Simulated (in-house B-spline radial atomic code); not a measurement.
**Sr⁵⁺: density, ELF and screening along the radius**

Aim: the shell structure of Sr⁵⁺ in the radial density, the electron localisation function and the screened nuclear charge, under several settings.

Program: in-house B-spline radial atomic code version 1. Level of theory: several methods, spin-polarised, as named in each step; spherical all-electron atom at the radial basis limit. These are calculated values, not measurements, unless marked.

### Step 1. What is computed

```
element       : strontium (Z = 38)
charge        : +5
electrons     : 33
configuration : [Ar] 3d10 4s2 4p2 4d1
nucleus       : point (non-relativistic runs) or finite (X2C runs)
```

Outer shells as boxes (Hund's rule):

[Ar] 3d10 4s2 4p2 4d1
```
[Ar] core
3d [↑↓][↑↓][↑↓][↑↓][↑↓]
4s [↑↓]
4p [↑ ][↑ ][  ]
4d [↑ ][  ][  ][  ][  ]
```

Where spins are not typed, each open shell is filled with up spins first.

### Step 2. LDA (VWN5), non-rel., [Ar] 3d10 4s2 4p2 4d1

The run's settings:

```ini
Z = 38
electrons = 33.0
configuration = [Ar] 3d10 4s2 4p2 4d1
hamiltonian = nr
method = lda,vwn
spin_polarised = True
```

Command:

```bash
python run_scf.py task.json out
```

One command runs all members of the session, one after another, from task.json.

The program writes no log. Results of the run, from its result record (rounded, main fields):

```text
status: converged
scf [iteration, energy, orbital gradient]:
  - [1, -3117.37400715, 0.388]
  - [2, -3119.5252975, 0.396]
  - [3, -3121.47013782, 0.0471]
  - [4, -3121.51129746, 0.00969]
  - [5, -3121.51238632, 0.00406]
  - [6, -3121.51266699, 0.00104]
  - [7, -3121.51267729, 4.73e-05]
  - [8, -3121.51267733, 1.39e-06]
  - [9, -3121.51267733, 6.03e-08]
energy [hartree]: {"total": -3121.51267733, "kinetic": 3119.21093471, "nuclear": -7365.19947446, "coulomb": 1222.18156497, "xc": -97.7057025474}
orbitals [hartree, bohr; first row names the columns]:
  - ["name", "occ", "eps", "<r>", "<r^2>", "<1/r>", "r_max", "density_at_nucleus", "spin_orbit_zeta"]
  - ["1s up", 1.0, -575.51244, 0.040229, 0.0021663, 37.449, 0.026589, 16961.0, "-"]
  - ["1s down", 1.0, -575.50148, 0.040228, 0.0021663, 37.449, 0.026589, 16962.0, "-"]
  - ["2s up", 1.0, -79.060468, 0.17721, 0.036939, 8.3656, 0.14946, 1685.4, "-"]
  - ["2s down", 1.0, -79.04794, 0.1772, 0.036935, 8.3658, 0.14946, 1685.4, "-"]
  - ["2p up", 3.0, -72.325409, 0.15232, 0.028311, 8.3588, 0.11782, "-", 1.5893]
  - ["2p down", 3.0, -72.311218, 0.15231, 0.028309, 8.3588, 0.11782, "-", 1.5892]
  - ["3s up", 1.0, -14.297736, 0.50374, 0.29107, 2.828, 0.44633, 282.42, "-"]
  - ["3s down", 1.0, -14.279354, 0.50338, 0.29053, 2.8291, 0.44639, 282.54, "-"]
  - ["3p up", 3.0, -11.828612, 0.50296, 0.29508, 2.7295, 0.43494, "-", 0.24288]
  - ["3p down", 3.0, -11.80824, 0.50241, 0.29426, 2.7313, 0.435, "-", 0.2431]
  - ["3d up", 5.0, -7.3375898, 0.49442, 0.29709, 2.5202, 0.37459, "-", 0.026855]
  - ["3d down", 5.0, -7.3138235, 0.49296, 0.29487, 2.5245, 0.37457, "-", 0.02694]
  - ["4s up", 1.0, -3.7215198, 1.2873, 1.8649, 1.0463, 1.1725, 47.721, "-"]
  - ["4s down", 1.0, -3.5912606, 1.2861, 1.8648, 1.0502, 1.1663, 48.311, "-"]
  - ["4p up", 2.0, -3.0379383, 1.3935, 2.1971, 0.95588, 1.2558, "-", 0.036451]
  - ["4d up", 1.0, -1.9668622, 1.7, 3.3055, 0.7678, 1.5035, "-", 0.0029829]
sum_r [bohr^k]: {"-1": 193.821, "1": 17.36932, "2": 16.98696}
density_at_nucleus [bohr^-3]: 37954.88
spin_density_at_nucleus [bohr^-3]: -1.089548
mass_velocity [hartree]: -164.2706
darwin [hartree]: 120.6429
radius_at_0.001 [bohr]: 3.022
radius_enclosing_fraction [bohr]: {"0.5": 0.4001, "0.9": 1.213, "0.99": 2.254}
slater [hartree]:
  F0(4p up,4p up): 0.64482
  F2(4p up,4p up): 0.34358
  F0(4p up,4d up): 0.57715
  F2(4p up,4d up): 0.29408
  G1(4p up,4d up): 0.36758
  G3(4p up,4d up): 0.22818
  F0(4d up,4d up): 0.52911
  F2(4d up,4d up): 0.27596
  F4(4d up,4d up): 0.18474
```

It took 0.22 s on 1 thread, shared host.

radius_at_0.001 is where the density falls to 0.001 electrons per bohr³.

Fields along the radius, from the same record (one point in 2):

| r (bohr) | 4πr²n (1/bohr) | ELF | screened charge r·V (e) | reduced gradient s | 4πr²(n↑−n↓) |
| --- | --- | --- | --- | --- | --- |
| 0.00570 | 10.05 | 0.9993 | 36.91 | 0.4211 | -0.0001863 |
| 0.00848 | 18.03 | 0.9987 | 36.39 | 0.4505 | -0.00007 |
| 0.0126 | 29.17 | 0.9970 | 35.66 | 0.4965 | 0.001025 |
| 0.0188 | 40.91 | 0.9893 | 34.63 | 0.5694 | 0.006072 |
| 0.0279 | 46.71 | 0.9387 | 33.26 | 0.6724 | 0.02330 |
| 0.0415 | 42.91 | 0.6204 | 31.47 | 0.7423 | 0.06947 |
| 0.0618 | 39.31 | 0.2988 | 29.14 | 0.5095 | 0.1532 |
| 0.0919 | 49.67 | 0.5716 | 26.17 | 0.2858 | 0.2112 |
| 0.137 | 56.07 | 0.7742 | 22.62 | 0.4411 | 0.1249 |
| 0.203 | 39.47 | 0.4159 | 18.82 | 0.5881 | 0.1170 |
| 0.303 | 35.85 | 0.4087 | 14.66 | 0.2282 | 0.5540 |
| 0.450 | 39.42 | 0.7735 | 10.70 | 0.3842 | 0.4180 |
| 0.670 | 18.69 | 0.5552 | 7.960 | 0.7997 | 0.05424 |
| 0.996 | 6.549 | 0.2102 | 6.376 | 0.6915 | 1.760 |
| 1.48 | 4.056 | 0.6897 | 5.403 | 0.8247 | 2.380 |
| 2.20 | 0.9760 | 0.2789 | 5.050 | 2.125 | 0.7502 |
| 3.28 | 0.05636 | 0.008098 | 5.002 | 7.330 | 0.05247 |
| 4.88 | 0.0005418 | 0.00003 | 5.000 | 45.52 | 0.0005382 |

### Step 3. Hartree-Fock, X2C, [Ar] 3d10 4s1 4p3 4f1

The run's settings:

```ini
Z = 38
electrons = 33.0
configuration = [Ar] 3d10 4s1 4p3 4f1
hamiltonian = x2c
method = hf
spin_polarised = True
nucleus = fermi
rms_radius = 4.224
mass_number = 88
atomic_mass = 87.905612253
speed_of_light = 137.035999084
```

Results of the run:

```text
status: converged
iterations: 10
energy [hartree]: {"total": -3168.20382197, "kinetic": 3264.75783526, "nuclear": -7560.68546649, "coulomb": 1229.70353347, "exact_exchange": -101.979724207}
orbitals [hartree, bohr; first row names the columns]:
  - ["name", "occ", "eps", "<r>"]
  - ["1s up", 1.0, -598.13164, 0.038695]
  - ["1s down", 1.0, -598.07973, 0.038694]
  - ["2s up", 1.0, -85.919009, 0.17164]
  - ["2s down", 1.0, -85.875747, 0.17165]
  - ["2p up", 3.0, -76.47405, 0.15015]
  - ["2p down", 3.0, -76.426608, 0.1502]
  - ["3s up", 1.0, -16.714818, 0.4877]
  - ["3s down", 1.0, -16.608749, 0.4888]
  - ["3p up", 3.0, -13.564999, 0.49409]
  - ["3p down", 3.0, -13.468796, 0.49466]
  - ["3d up", 5.0, -8.3381442, 0.49369]
  - ["3d down", 5.0, -8.2858011, 0.49025]
  - ["4s up", 1.0, -4.4646814, 1.261]
  - ["4p up", 3.0, -3.5090613, 1.3712]
  - ["4f up", 1.0, -1.2353696, 2.5172]
sum_r [bohr^k]: {"-1": 201.3329, "1": 18.07605, "2": 20.78024}
```

It took 0.79 s on 1 thread, shared host.

Fields along the radius, from the same record (one point in 4):

| r (bohr) | 4πr²n (1/bohr) | ELF | screened charge r·V (e) | reduced gradient s | 4πr²(n↑−n↓) |
| --- | --- | --- | --- | --- | --- |
| 0.00630 | 14.74 | 0.9992 | 36.76 | 0.5350 | 0.01964 |
| 0.0144 | 36.83 | 0.9952 | 35.29 | 0.5646 | 0.04892 |
| 0.0330 | 46.35 | 0.8290 | 32.48 | 0.7404 | 0.08945 |
| 0.0755 | 44.12 | 0.4009 | 27.64 | 0.3243 | 0.3500 |
| 0.173 | 46.52 | 0.6159 | 20.36 | 0.5893 | -0.001719 |
| 0.395 | 41.38 | 0.7291 | 11.93 | 0.2894 | 0.9690 |
| 0.905 | 7.353 | 0.1832 | 6.861 | 0.8756 | 2.503 |
| 2.07 | 1.301 | 0.1623 | 5.211 | 1.568 | 1.299 |
| 4.74 | 0.03708 | 0.001932 | 5.002 | 6.394 | 0.03708 |

### Step 4. r2SCAN, non-rel., [Ar] 3d10 4s2 4p2 5f1

The run's settings:

```ini
Z = 38
electrons = 33.0
configuration = [Ar] 3d10 4s2 4p2 5f1
hamiltonian = nr
method = r2scan
spin_polarised = True
```

Results of the run:

```text
status: converged
iterations: 8
energy [hartree]: {"total": -3124.04105869, "kinetic": 3122.55267987, "nuclear": -7356.72929224, "coulomb": 1211.45712492, "xc": -101.321571235}
orbitals [hartree, bohr; first row names the columns]:
  - ["name", "occ", "eps", "<r>"]
  - ["1s up", 1.0, -578.09725, 0.040192]
  - ["1s down", 1.0, -578.08148, 0.040191]
  - ["2s up", 1.0, -80.085449, 0.17682]
  - ["2s down", 1.0, -80.082349, 0.17681]
  - ["2p up", 3.0, -73.146808, 0.15222]
  - ["2p down", 3.0, -73.134709, 0.15223]
  - ["3s up", 1.0, -14.932985, 0.50102]
  - ["3s down", 1.0, -14.919775, 0.501]
  - ["3p up", 3.0, -12.364274, 0.50108]
  - ["3p down", 3.0, -12.347032, 0.50084]
  - ["3d up", 5.0, -7.740198, 0.4932]
  - ["3d down", 5.0, -7.7189694, 0.49176]
  - ["4s up", 1.0, -4.0369777, 1.2766]
  - ["4s down", 1.0, -3.8642066, 1.2757]
  - ["4p up", 2.0, -3.3125801, 1.371]
  - ["5f up", 1.0, -0.72693123, 4.5881]
sum_r [bohr^k]: {"-1": 193.5981, "1": 20.16239, "2": 37.54164}
```

Wall time 0.5 s (1 thread, shared host).

Meta-GGA runs start from a PBE run whose iterations are not counted.

Fields along the radius, from the same record (one point in 4):

| r (bohr) | 4πr²n (1/bohr) | ELF | screened charge r·V (e) | reduced gradient s | 4πr²(n↑−n↓) |
| --- | --- | --- | --- | --- | --- |
| 0.00735 | 14.79 | 0.9990 | 36.60 | 0.4382 | 0.00004 |
| 0.0177 | 39.43 | 0.9914 | 34.81 | 0.5564 | 0.005501 |
| 0.0426 | 42.47 | 0.5857 | 31.35 | 0.7411 | 0.07700 |
| 0.103 | 53.67 | 0.6800 | 25.24 | 0.3044 | 0.1978 |
| 0.247 | 33.59 | 0.2666 | 16.91 | 0.4216 | 0.1501 |
| 0.595 | 25.75 | 0.6983 | 8.814 | 0.6661 | -0.005581 |
| 1.43 | 3.788 | 0.7111 | 5.881 | 0.8882 | 1.925 |
| 3.45 | 0.1042 | 0.002384 | 5.256 | 2.590 | 0.1029 |
| 8.31 | 0.01608 | 0.001347 | 5.001 | 9.572 | 0.01608 |

### Step 5. LDA (VWN5), non-rel., [Ar] 3d10 4s1 4p3 5d1

The run's settings:

```ini
Z = 38
electrons = 33.0
configuration = [Ar] 3d10 4s1 4p3 5d1
hamiltonian = nr
method = lda,vwn
spin_polarised = True
```

Results of the run:

```text
status: converged
iterations: 9
energy [hartree]: {"total": -3119.95080535, "kinetic": 3117.69678148, "nuclear": -7352.48409917, "coulomb": 1212.35593623, "xc": -97.519423895}
orbitals [hartree, bohr; first row names the columns]:
  - ["name", "occ", "eps", "<r>"]
  - ["1s up", 1.0, -575.82752, 0.040229]
  - ["1s down", 1.0, -575.80276, 0.040228]
  - ["2s up", 1.0, -79.379619, 0.17721]
  - ["2s down", 1.0, -79.361147, 0.1772]
  - ["2p up", 3.0, -72.644347, 0.15232]
  - ["2p down", 3.0, -72.621646, 0.15232]
  - ["3s up", 1.0, -14.612059, 0.50367]
  - ["3s down", 1.0, -14.577871, 0.50288]
  - ["3p up", 3.0, -12.143096, 0.50286]
  - ["3p down", 3.0, -12.105549, 0.50167]
  - ["3d up", 5.0, -7.6526076, 0.49411]
  - ["3d down", 5.0, -7.6103391, 0.49113]
  - ["4s up", 1.0, -3.9872611, 1.268]
  - ["4p up", 3.0, -3.288058, 1.3643]
  - ["5d up", 1.0, -1.0789384, 3.4494]
sum_r [bohr^k]: {"-1": 193.4864, "1": 19.10546, "2": 27.0144}
```

It took 0.28 s on 1 thread, shared host.

The record's radial tables, every 4th point:

| r (bohr) | 4πr²n (1/bohr) | ELF | screened charge r·V (e) | reduced gradient s | 4πr²(n↑−n↓) |
| --- | --- | --- | --- | --- | --- |
| 0.00683 | 13.23 | 0.9991 | 36.70 | 0.4330 | 0.01708 |
| 0.0161 | 36.62 | 0.9937 | 35.07 | 0.5373 | 0.04820 |
| 0.0377 | 44.49 | 0.7373 | 31.96 | 0.7389 | 0.1028 |
| 0.0887 | 48.41 | 0.5343 | 26.49 | 0.2876 | 0.4030 |
| 0.208 | 38.39 | 0.3852 | 18.64 | 0.5784 | 0.04608 |
| 0.490 | 36.41 | 0.7790 | 10.13 | 0.4584 | 0.4553 |
| 1.15 | 5.210 | 0.4671 | 6.274 | 0.6389 | 4.119 |
| 2.71 | 0.3733 | 0.01327 | 5.223 | 0.6207 | 0.3733 |
| 6.36 | 0.01531 | 0.003526 | 5.001 | 10.70 | 0.01531 |

### Step 6. PBE, non-rel., [Ar] 3d10 4s2 4p2 5s1

The run's settings:

```ini
Z = 38
electrons = 33.0
configuration = [Ar] 3d10 4s2 4p2 5s1
hamiltonian = nr
method = pbe,pbe
spin_polarised = True
```

Results of the run:

```text
status: converged
iterations: 9
energy [hartree]: {"total": -3124.62072555, "kinetic": 3123.13003765, "nuclear": -7363.03644645, "coulomb": 1216.34788727, "xc": -101.062204014}
orbitals [hartree, bohr; first row names the columns]:
  - ["name", "occ", "eps", "<r>"]
  - ["1s up", 1.0, -576.562, 0.040184]
  - ["1s down", 1.0, -576.55008, 0.040184]
  - ["2s up", 1.0, -79.355832, 0.17698]
  - ["2s down", 1.0, -79.348879, 0.17697]
  - ["2p up", 3.0, -72.554835, 0.15222]
  - ["2p down", 3.0, -72.543744, 0.15222]
  - ["3s up", 1.0, -14.521217, 0.50253]
  - ["3s down", 1.0, -14.505305, 0.50224]
  - ["3p up", 3.0, -12.029116, 0.50206]
  - ["3p down", 3.0, -12.011211, 0.50159]
  - ["3d up", 5.0, -7.5169445, 0.49361]
  - ["3d down", 5.0, -7.4969584, 0.49221]
  - ["4s up", 1.0, -3.8554621, 1.2771]
  - ["4s down", 1.0, -3.7265444, 1.2756]
  - ["4p up", 2.0, -3.1609207, 1.3796]
  - ["5s up", 1.0, -1.6221566, 2.6415]
sum_r [bohr^k]: {"-1": 193.7641, "1": 18.24575, "2": 21.28274}
```

Run time: 0.29 s. Hardware: 1 thread, shared host.

Fields along the radius, from the same record (one point in 4):

| r (bohr) | 4πr²n (1/bohr) | ELF | screened charge r·V (e) | reduced gradient s | 4πr²(n↑−n↓) |
| --- | --- | --- | --- | --- | --- |
| 0.00638 | 12.00 | 0.9992 | 36.78 | 0.4282 | 0.004069 |
| 0.0147 | 34.01 | 0.9954 | 35.30 | 0.5211 | 0.01331 |
| 0.0337 | 45.94 | 0.8428 | 32.47 | 0.7224 | 0.04818 |
| 0.0774 | 43.69 | 0.3970 | 27.55 | 0.3243 | 0.2110 |
| 0.178 | 45.89 | 0.5986 | 20.15 | 0.5847 | -0.005877 |
| 0.409 | 41.02 | 0.7419 | 11.65 | 0.3105 | 0.5186 |
| 0.939 | 7.180 | 0.2066 | 6.743 | 0.8001 | 1.415 |
| 2.16 | 1.061 | 0.1244 | 5.215 | 1.272 | 0.8191 |
| 4.95 | 0.01660 | 0.9936 | 5.000 | 11.33 | 0.01659 |

### Step 7. Results

| run | total energy (hartree) | highest level (eV) | radius holding 50 / 90 / 99 % (bohr) | radius at n = 0.001 (bohr) | ELF minima on the full grid (bohr) |
| --- | --- | --- | --- | --- | --- |
| LDA (VWN5), non-rel., [Ar] 3d10 4s2 4p2 4d1 | -3121.5127 | -53.521 | 0.400 / 1.21 / 2.25 | 3.02 | 0.062, 0.25, 1.00 |
| Hartree-Fock, X2C, [Ar] 3d10 4s1 4p3 4f1 | -3168.2038 | -33.616 | 0.398 / 1.24 / 2.88 | 3.66 | 0.061, 0.26, 0.91 |
| r2SCAN, non-rel., [Ar] 3d10 4s2 4p2 5f1 | -3124.0411 | -19.781 | 0.401 / 1.24 / 5.38 | 4.87 | 0.066, 0.25, 0.92, 2.8 |
| LDA (VWN5), non-rel., [Ar] 3d10 4s1 4p3 5d1 | -3119.9508 | -29.359 | 0.400 / 1.24 / 3.94 | 4.41 | 0.058, 0.26, 0.93, 2.7 |
| PBE, non-rel., [Ar] 3d10 4s2 4p2 5s1 | -3124.6207 | -44.141 | 0.400 / 1.23 / 3.01 | 3.75 | 0.063, 0.27, 0.94, 2.2 |

In the first run ELF has 3 minima on the grid, which mark the borders between shells. On the record's full grid the screened charge (r times the electrostatic potential) falls from 37.9 near the nucleus to 5.00 at 6.0 bohr; far out it tends to the net charge, 5. The radius that holds 99 % of the electrons runs from 2.25 bohr (LDA (VWN5), non-rel., [Ar] 3d10 4s2 4p2 4d1) to 5.38 bohr (r2SCAN, non-rel., [Ar] 3d10 4s2 4p2 5f1). The grid is coarse (about 22 % a step), so the places of minima are rough. For X2C runs ELF uses the non-relativistic kinetic energy density, and the fields carry no picture-change correction.
